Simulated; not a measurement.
# Os2C: one candidate structure, part 3 of 3

Where does Os2C go from the start given, 2H molybdenite type (P6_3/mmc, No. 194)?

DFT PBE, scalar-relativistic, plane waves, PAW.

## (5) Changing settings: hubbard.sites [{species: Os, l: d, u_eff: 3.0}], hubbard.double_counting fll, dispersion d3bjatm

File input.yaml:

```yaml
crystal:
  lattice:
    - [2.7958635058, 0.0, 0.0]
    - [-1.3979317529, 2.4212888215, 0.0]
    - [0.0, 0.0, 10.1721835173]
  atoms:
    - { symbol: Os, position: [0.3333333333, 0.6666666667, 0.6110451807] }
    - { symbol: Os, position: [0.6666666667, 0.3333333333, 0.1110451807] }
    - { symbol: Os, position: [0.3333333333, 0.6666666667, 0.8889548193] }
    - { symbol: Os, position: [0.6666666667, 0.3333333333, 0.3889548193] }
    - { symbol: C, position: [0.3333333333, 0.6666666667, 0.25] }
    - { symbol: C, position: [0.6666666667, 0.3333333333, 0.75] }
basis:
  ecutwfc: 420
kpoints:
  mp_grid: { grid: [18, 18, 4] }
hamiltonian:
  xc: pbe
  hubbard: { sites: [{ species: Os, l: d, u_eff: 3.0 }], double_counting: fll }
  dispersion: d3bjatm
scf:
  occupations: { method: gaussian, width: 0.1 }
output:
  forces: true
  eigenvalues: true
  stress: true
```

The run is started by

```console
> dft run input.yaml --threads 1 --pin off --max-ram 2560MiB --backend cpu --events-out ev --progress --plain --runs-dir out
```

The log of the run (excerpt; [...] marks lines left out):

```text
Warning: RAYON_NUM_THREADS=1 ignored (pool sized by the plan → 1); use --threads N
Os: projections on atomic orbitals take those of the free atom [Kr 4d10 4f14] 5s2 5p6 5d6 6s2, of charge +0.00 (hamiltonian.pseudopotentials.projection_atoms); the dataset's partial waves leave at most 7.8e-5 of an orbital's norm unspanned inside its sphere
[...]
  atom   3  Os     0.00000000     0.00000000    -0.20190348
  atom   4  Os     0.00000000    -0.00000000    -0.20190348
  atom   5  C      0.00000000     0.00000000     0.00000000
  atom   6  C      0.00000000    -0.00000000     0.00000000
[...]
--- Stress (GPa, compression-positive) ---
       -5.818866      -0.000000       0.000000
        0.000000      -5.818866       0.000000
        0.000000       0.000000      -7.675195
  P = ⅓ Tr σ = -6.4376 GPa (-64.376 kbar)
--- Band table (eV; the first three rows and the last of 111) ---
[...]
Occupation matrices written to <dir>
```

It took 26 s on 1 thread of Arm Neoverse V1, shared host; peak memory 0.71 GiB.

| run | ending | energy change | pressure (GPa) | gap (eV) | force (eV/Å) | cycles | time |
| --- | --- | --- | --- | --- | --- | --- | --- |
| step 4 | converged | 0 | 0.0 | 0.00 | 0.00 | - | 1.7 min |
| variant | converged | +1.72 eV/atom (U changed: no physical gain or loss) (offset of the dispersion model) | -6.4 | 0.00 | 0.20 | 8 | 26 s |

Changing the Hubbard U and dispersion term moves the energy by +1.72 eV/atom, and the pressure goes from 0.0 to -6.4 GPa and the largest force goes from 0.00 to 0.20 eV/Å. The U term adds an energy of its own, so the shift says nothing about which run is better.

## (6) Results

This closing draws on all 3 parts.

Formation energies count from the elements, computed with the same settings in runs not shown here.

Rows marked E are candidates relaxed earlier by the same steps.

```
candidate                                    start  space group at the end  atoms  volume (Å³/atom)  energy above the lowest (meV/atom)  gap on the mesh (eV)  formation energy (eV/atom)
        A  2H molybdenite type (P6_3/mmc, No. 194)                P6_3/mmc      6             11.48                                 0.0                  0.00                      +0.509
       E1  beta-cristobalite type (Fd-3m, No. 227)                   Fd-3m      6             27.54                              2240.3                  0.00                      +2.749
```

The lowest is A, in P6_3/mmc; E1 follows 2240 meV/atom higher. The ranking holds among these candidates alone. The lowest formation energy here, +0.51 eV/atom, is positive, so the elements lie lower than the structures tried; another structure of the compound can lie lower. The runs treat Os without spin-orbit coupling.
